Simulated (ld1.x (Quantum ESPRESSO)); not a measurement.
# A TM potential for At, from input to tests, part 2 of 2

Task: generate the file, and judge it by its errors in other configurations, its logarithmic derivatives, its ghosts and its cutoff.

ld1.x (Quantum ESPRESSO) 7.5; PBEsol, scalar-relativistic. The steps go on from the part before.

**3. Transferability test**

Input file At.test.in:

```
 &input
   title='At', zed=85., rel=1, dft='PBESOL', iswitch=2,
   config='[Xe] 4f14 5d10 5f-2 6s2 6p5'
 /
 &test
   file_pseudo='At.UPF', nconf=8,
   configts(1)='5d10 6s2 6p5',
   configts(2)='5d10 6s2 6p4',
   configts(3)='5d10 6s2 6p3',
   configts(4)='5d10 6s2 6p2',
   configts(5)='5d10 6s2 6p1',
   configts(6)='5d9 6s2 6p6',
   configts(7)='5d10 6s1 6p5',
   configts(8)='5d10 6s2 6p5.3'
 /
```

The run is started by

```sh
$ ld1.x < At.test.in > At.test.out
```

At.test.out, the pseudopotential blocks, each with the warnings that came before it:

```text
     Warning: convergence not achieved
     ---------------------- Testing the pseudopotential ----------------------

     At
     scalar relativistic calculation

     atomic number is 85.00   valence charge is 17.00
     dft =PBESOL   lsd =0 sic =0 latt =0  beta=0.20 tr2=1.0E-14
     mesh =1285 r(mesh) = 100.21809 xmin = -7.00 dx = 0.01250

     n l     nl             e AE (Ry)        e PS (Ry)    De AE-PS (Ry)
     3 2     5D   1(10.00)       -2.91043       -2.91044        0.00001
     1 0     6S   1( 2.00)       -1.42844       -1.42845        0.00001
     2 1     6P   1( 5.00)       -0.49190       -0.49190        0.00000

     eps = 2.9E-10  iter =201

     Etot =  -45723.986014 Ry,  -22861.993007 Ha, -622106.522073 eV
     Etotps =  -190.355713 Ry,     -95.177857 Ha,   -2589.921421 eV

     Ekin =      96.616172 Ry,      48.308086 Ha,    1314.529991 eV
     Encl =    -412.174186 Ry,    -206.087093 Ha,   -5607.915494 eV
     Ehrt =     161.786349 Ry,      80.893175 Ha,    2201.215420 eV
     Ecxc =     -18.984108 Ry,      -9.492054 Ha,    -258.291942 eV
     Epseu=     -17.599941 Ry,      -8.799970 Ha,    -239.459395 eV

     ---------------------- End of pseudopotential test ----------------------

     Warning: convergence not achieved
     ---------------------- Testing the pseudopotential ----------------------

     At
     scalar relativistic calculation

     atomic number is 85.00   valence charge is 17.00
     dft =PBESOL   lsd =0 sic =0 latt =0  beta=0.20 tr2=1.0E-14
     mesh =1285 r(mesh) = 100.21809 xmin = -7.00 dx = 0.01250

     n l     nl             e AE (Ry)        e PS (Ry)    De AE-PS (Ry)
     3 2     5D   1(10.00)       -3.56986       -3.55811       -0.01175  !
     1 0     6S   1( 2.00)       -2.05400       -2.05007       -0.00392
     2 1     6P   1( 4.00)       -1.06659       -1.06475       -0.00184

     eps = 3.5E-10  iter =201

     Etot =  -45723.212856 Ry,  -22861.606428 Ha, -622096.002716 eV
     Etotps =  -189.582988 Ry,     -94.791494 Ha,   -2579.407950 eV
     dEtot_ae =       0.773159 Ry
     dEtot_ps =       0.772726 Ry,   Delta E=       0.000433 Ry

     Ekin =      96.313790 Ry,      48.156895 Ha,    1310.415873 eV
     Encl =    -401.202378 Ry,    -200.601189 Ha,   -5458.636433 eV
     Ehrt =     151.325190 Ry,      75.662595 Ha,    2058.884099 eV
     Ecxc =     -18.449113 Ry,      -9.224557 Ha,    -251.012972 eV
     Epseu=     -17.570477 Ry,      -8.785238 Ha,    -239.058517 eV

     ---------------------- End of pseudopotential test ----------------------

     Warning: convergence not achieved
     ---------------------- Testing the pseudopotential ----------------------

     At
     scalar relativistic calculation

     atomic number is 85.00   valence charge is 17.00
     dft =PBESOL   lsd =0 sic =0 latt =0  beta=0.20 tr2=1.0E-14
     mesh =1285 r(mesh) = 100.21809 xmin = -7.00 dx = 0.01250

     n l     nl             e AE (Ry)        e PS (Ry)    De AE-PS (Ry)
     3 2     5D   1(10.00)       -4.31064       -4.28185       -0.02880  !
     1 0     6S   1( 2.00)       -2.74430       -2.73428       -0.01002  !
     2 1     6P   1( 3.00)       -1.70040       -1.69582       -0.00458

     eps = 2.0E-11  iter =201

     Etot =  -45721.834306 Ry,  -22860.917153 Ha, -622077.246594 eV
     Etotps =  -188.206924 Ry,     -94.103462 Ha,   -2560.685649 eV
     dEtot_ae =       2.151708 Ry
     dEtot_ps =       2.148790 Ry,   Delta E=       0.002918 Ry

     Ekin =      95.914784 Ry,      47.957392 Ha,    1304.987123 eV
     Encl =    -388.930100 Ry,    -194.465050 Ha,   -5291.663583 eV
     Ehrt =     140.324191 Ry,      70.162096 Ha,    1909.207887 eV
     Ecxc =     -17.848104 Ry,      -8.924052 Ha,    -242.835826 eV
     Epseu=     -17.667696 Ry,      -8.833848 Ha,    -240.381251 eV

     ---------------------- End of pseudopotential test ----------------------

     Warning: convergence not achieved
     ---------------------- Testing the pseudopotential ----------------------

     At
     scalar relativistic calculation

     atomic number is 85.00   valence charge is 17.00
     dft =PBESOL   lsd =0 sic =0 latt =0  beta=0.20 tr2=1.0E-14
     mesh =1285 r(mesh) = 100.21809 xmin = -7.00 dx = 0.01250

     n l     nl             e AE (Ry)        e PS (Ry)    De AE-PS (Ry)
     3 2     5D   1(10.00)       -5.11692       -5.06799       -0.04892  !
     1 0     6S   1( 2.00)       -3.48403       -3.46661       -0.01742  !
     2 1     6P   1( 2.00)       -2.37958       -2.37304       -0.00654  !

     eps = 6.0E-11  iter =201

     Etot =  -45719.798698 Ry,  -22859.899349 Ha, -622049.550731 eV
     Etotps =  -186.176031 Ry,     -93.088015 Ha,   -2533.053940 eV
     dEtot_ae =       4.187316 Ry
     dEtot_ps =       4.179683 Ry,   Delta E=       0.007634 Ry

     Ekin =      95.475184 Ry,      47.737592 Ha,    1299.006049 eV
     Encl =    -375.572415 Ry,    -187.786207 Ha,   -5109.923018 eV
     Ehrt =     129.102940 Ry,      64.551470 Ha,    1756.534982 eV
     Ecxc =     -17.204456 Ry,      -8.602228 Ha,    -234.078547 eV
     Epseu=     -17.977284 Ry,      -8.988642 Ha,    -244.593406 eV

     ---------------------- End of pseudopotential test ----------------------

     Warning: convergence not achieved
     ---------------------- Testing the pseudopotential ----------------------

     At
     scalar relativistic calculation

     atomic number is 85.00   valence charge is 17.00
     dft =PBESOL   lsd =0 sic =0 latt =0  beta=0.20 tr2=1.0E-14
     mesh =1285 r(mesh) = 100.21809 xmin = -7.00 dx = 0.01250

     n l     nl             e AE (Ry)        e PS (Ry)    De AE-PS (Ry)
     3 2     5D   1(10.00)       -5.97875       -5.91474       -0.06401  !
     1 0     6S   1( 2.00)       -4.26301       -4.24056       -0.02244  !
     2 1     6P   1( 1.00)       -3.09449       -3.09280       -0.00169

     eps = 1.1E-10  iter =201

     Etot =  -45717.065710 Ry,  -22858.532855 Ha, -622012.366531 eV
     Etotps =  -183.446842 Ry,     -91.723421 Ha,   -2495.921443 eV
     dEtot_ae =       6.920305 Ry
     dEtot_ps =       6.908871 Ry,   Delta E=       0.011434 Ry

     Ekin =      95.074975 Ry,      47.537488 Ha,    1293.560939 eV
     Encl =    -361.106944 Ry,    -180.553472 Ha,   -4913.110259 eV
     Ehrt =     117.793871 Ry,      58.896935 Ha,    1602.667257 eV
     Ecxc =     -16.526632 Ry,      -8.263316 Ha,    -224.856289 eV
     Epseu=     -18.682113 Ry,      -9.341056 Ha,    -254.183091 eV

     ---------------------- End of pseudopotential test ----------------------

     Warning: convergence not achieved
     ---------------------- Testing the pseudopotential ----------------------

     At
     scalar relativistic calculation

     atomic number is 85.00   valence charge is 17.00
     dft =PBESOL   lsd =0 sic =0 latt =0  beta=0.20 tr2=1.0E-14
     mesh =1285 r(mesh) = 100.21809 xmin = -7.00 dx = 0.01250

     n l     nl             e AE (Ry)        e PS (Ry)    De AE-PS (Ry)
     3 2     5D   1( 9.00)       -3.24844       -3.20267       -0.04577  !
     1 0     6S   1( 2.00)       -1.56703       -1.54090       -0.02613  !
     2 1     6P   1( 6.00)       -0.56314       -0.54978       -0.01336  !

     eps = 1.2E-13  iter =201

     Etot =  -45721.435196 Ry,  -22860.717598 Ha, -622071.816418 eV
     Etotps =  -187.812302 Ry,     -93.906151 Ha,   -2555.316549 eV
     dEtot_ae =       2.550819 Ry
     dEtot_ps =       2.543411 Ry,   Delta E=       0.007407 Ry

     Ekin =      90.975789 Ry,      45.487894 Ha,    1237.788662 eV
     Encl =    -405.532455 Ry,    -202.766227 Ha,   -5517.550129 eV
     Ehrt =     158.326426 Ry,      79.163213 Ha,    2154.140771 eV
     Ecxc =     -18.555171 Ry,      -9.277586 Ha,    -252.455969 eV
     Epseu=     -13.026891 Ry,      -6.513446 Ha,    -177.239884 eV

     ---------------------- End of pseudopotential test ----------------------

     Warning: convergence not achieved
     ---------------------- Testing the pseudopotential ----------------------

     At
     scalar relativistic calculation

     atomic number is 85.00   valence charge is 17.00
     dft =PBESOL   lsd =0 sic =0 latt =0  beta=0.20 tr2=1.0E-14
     mesh =1285 r(mesh) = 100.21809 xmin = -7.00 dx = 0.01250

     n l     nl             e AE (Ry)        e PS (Ry)    De AE-PS (Ry)
     3 2     5D   1(10.00)       -3.68731       -3.66501       -0.02229  !
     1 0     6S   1( 1.00)       -2.12771       -2.11830       -0.00941  !
     2 1     6P   1( 5.00)       -1.11918       -1.11412       -0.00507  !

     eps = 1.0E-10  iter =201

     Etot =  -45722.214981 Ry,  -22861.107491 Ha, -622082.425939 eV
     Etotps =  -188.588036 Ry,     -94.294018 Ha,   -2565.870949 eV
     dEtot_ae =       1.771033 Ry
     dEtot_ps =       1.767677 Ry,   Delta E=       0.003356 Ry

     Ekin =      96.932865 Ry,      48.466433 Ha,    1318.838815 eV
     Encl =    -399.239572 Ry,    -199.619786 Ha,   -5431.931100 eV
     Ehrt =     149.884626 Ry,      74.942313 Ha,    2039.284223 eV
     Ecxc =     -18.302108 Ry,      -9.151054 Ha,    -249.012864 eV
     Epseu=     -17.863847 Ry,      -8.931924 Ha,    -243.050022 eV

     ---------------------- End of pseudopotential test ----------------------

     Warning: convergence not achieved
     ---------------------- Testing the pseudopotential ----------------------

     At
     scalar relativistic calculation

     atomic number is 85.00   valence charge is 17.00
     dft =PBESOL   lsd =0 sic =0 latt =0  beta=0.20 tr2=1.0E-14
     mesh =1285 r(mesh) = 100.21809 xmin = -7.00 dx = 0.01250

     n l     nl             e AE (Ry)        e PS (Ry)    De AE-PS (Ry)
     3 2     5D   1(10.00)       -2.73239       -2.73479        0.00240
     1 0     6S   1( 2.00)       -1.25717       -1.25791        0.00074
     2 1     6P   1( 5.30)       -0.33427       -0.33457        0.00030

     eps = 2.6E-10  iter =201

     Etot =  -45724.109688 Ry,  -22862.054844 Ha, -622108.204732 eV
     Etotps =  -190.479489 Ry,     -95.239744 Ha,   -2591.605471 eV
     dEtot_ae =      -0.123673 Ry
     dEtot_ps =      -0.123775 Ry,   Delta E=       0.000102 Ry

     Ekin =      96.681082 Ry,      48.340541 Ha,    1315.413128 eV
     Encl =    -415.148773 Ry,    -207.574386 Ha,   -5648.386800 eV
     Ehrt =     164.738853 Ry,      82.369427 Ha,    2241.386285 eV
     Ecxc =     -19.126272 Ry,      -9.563136 Ha,    -260.226189 eV
     Epseu=     -17.624379 Ry,      -8.812190 Ha,    -239.791895 eV

     ---------------------- End of pseudopotential test ----------------------
```

Excitation and ionisation energies from 5d10 6s2 6p5, with the error of the potential. A star marks tests that logged a warning.

```csv
valence configuration,charge,ΔE all-electron (eV),error AE − PS (meV)
5d10 6s2 6p4 *,+1,10.519,+5.9
5d10 6s2 6p3 *,+2,29.275,+40
5d10 6s2 6p2 *,+3,56.971,+104
5d10 6s2 6p1 *,+4,94.156,+156
5d9 6s2 6p6 *,0,34.706,+101
5d10 6s1 6p5 *,+1,24.096,+46
5d10 6s2 6p5.3 *,-0.3,-1.683,+1.4
```

**4. Logarithmic derivatives**

Taken from the files of the generation run. The phase is arctan(r·u′/u) with u = r·R, unwrapped, with energies in Ry. A pole is an energy at which the radial function vanishes at the test radius. The pseudo phase is shifted by a multiple of π to meet the all-electron one at the reference energy. Levels narrower than the energy grid can be missing from the poles. The last column is the largest difference on the grid between −1 and +1 Ry.

```tsv
channel	radius (bohr)	reference (Ry)	poles AE	poles PS	window around the reference with phases within 0.05 rad (Ry)	largest difference near zero (rad)
s	2.40	-1.43	-0.09	-0.09	below 3.2	0.002
p	2.40	-0.49	2.02	0.38, 2.38	below 0.1	3.084
d	2.40	-2.91	-2.80	-2.80	below 1.4	0.024
f	2.40	0.40	2.60	2.62	below 4.7	0.001
```

Phases (rad) along the scan:

```
E (Ry)    p AE    p PS    s AE    s PS
 -5.00   1.357   1.353   1.332   1.349
 -4.48   1.339   1.336   1.307   1.311
 -3.96   1.318   1.314   1.270   1.272
 -3.44   1.290   1.285   1.213   1.215
 -2.92   1.250   1.244   1.108   1.109
 -2.40   1.190   1.183   0.852   0.853
 -1.88   1.087   1.078  -0.067  -0.066
 -1.36   0.877   0.865  -1.115  -1.115
 -0.84   0.318   0.310  -1.414  -1.414
 -0.32  -0.687  -0.690  -1.535  -1.536
  0.20  -1.187  -1.257  -1.606  -1.606
  0.72  -1.382  -4.427  -1.658  -1.659
  1.24  -1.482  -4.580  -1.703  -1.706
  1.76  -1.546  -4.654  -1.750  -1.756
  2.28  -1.593  -4.704  -1.805  -1.817
  2.80  -1.632  -4.744  -1.880  -1.905
  3.32  -1.668  -4.778  -1.998  -2.060
  3.84  -1.706  -4.812  -2.223  -2.412
  4.36  -1.750  -4.849  -2.745  -3.276
  4.88  -1.806  -4.893  -3.617  -4.049
```

**5. Cutoff and ghost test in a Bessel basis**

A separate test, outside the generator: the pseudo-atom's Hamiltonian at the reference potential is diagonalised in spherical Bessel functions j_l(qr) that vanish at 20 bohr, with q² up to the cutoff.

All-electron valence levels (Ry): 6s -1.4284, 6p -0.4919, 5d -2.9104. The lowest levels of each channel (Ry) by cutoff; the last column sums, over occupied levels, occupation times the distance from the level at 400 Ry. A positive value at high cutoff is not a bound level.

```
cutoff (Ry)     s #1     s #2     p #1     d #1    f #1  Σ f·Δε (mRy)
          8  -1.3788  -0.0921  -0.4781  -0.4177  0.1143       25095.7
         18  -3.3845  -1.4022  -0.4913  -1.7429  0.1142       11731.1
         35  -5.0535  -1.4267  -0.4918  -2.7410  0.1142        1698.6
         55  -5.1370  -1.4278  -0.4919  -2.9065  0.1142          41.1
         70  -5.1371  -1.4283  -0.4919  -2.9102  0.1142           2.9
         90  -5.1375  -1.4284  -0.4919  -2.9103  0.1142           2.0
        110  -5.1377  -1.4284  -0.4919  -2.9104  0.1142           0.5
        140  -5.1378  -1.4284  -0.4919  -2.9104  0.1142           0.0
        400  -5.1378  -1.4284  -0.4919  -2.9104  0.1142           0.0
```

The sum stays within 10 mRy from 70 Ry and within 1 mRy from 110 Ry. The sum leaves out empty levels, which can need more. Ghost test: ghost state, bound below the all-electron valence or empty levels of the same l: s at -69.9 eV.

**6. What came out**

What follows sums up all 2 parts.

```
                                                quantity                                                       value
               cutoffs for 10 and 1 mRy, occupied levels                                            70 Ry and 110 Ry
                                            bound ghosts                                              s at -69.90 eV
                            largest test error (AE − PS)  +156 meV, for 5d10 6s2 6p1 (one of 8 tests with a warning)
largest phase difference near zero energy, channels read                                                   3.084 rad
```

**Reading.** It has a bound ghost (s), a state that the atom doesn't have, and that rules the file out. The worst unpolarised test, 5d10 6s2 6p1, is off by 156 meV on 94.2 eV; by total energies transferability rates as fair for so large an energy. That test lies far up in energy; among those under 40 eV, nearer to bonding, the largest error is 101 meV. By its cutoff, 70 Ry for the looser tolerance, it is of middling hardness. The slowest occupied level is 5d: taken alone it needs 70 Ry to come within 1 mRy, against 50 Ry for 6s. Of the channels read, p scatters worst near zero energy, by up to 3.08 rad. A step near π is an extra or missing state, not a misfit of shape. The pseudo curves have a pole with no partner nearby in the atom's: p at 0.38 Ry. At positive energy that is a spurious or a displaced resonance. These are tests on the free atom; a crystal test is still owed.

Cost: the run behind this took 3.5 s on one thread of Arm Neoverse V2. The machine was shared with other jobs.
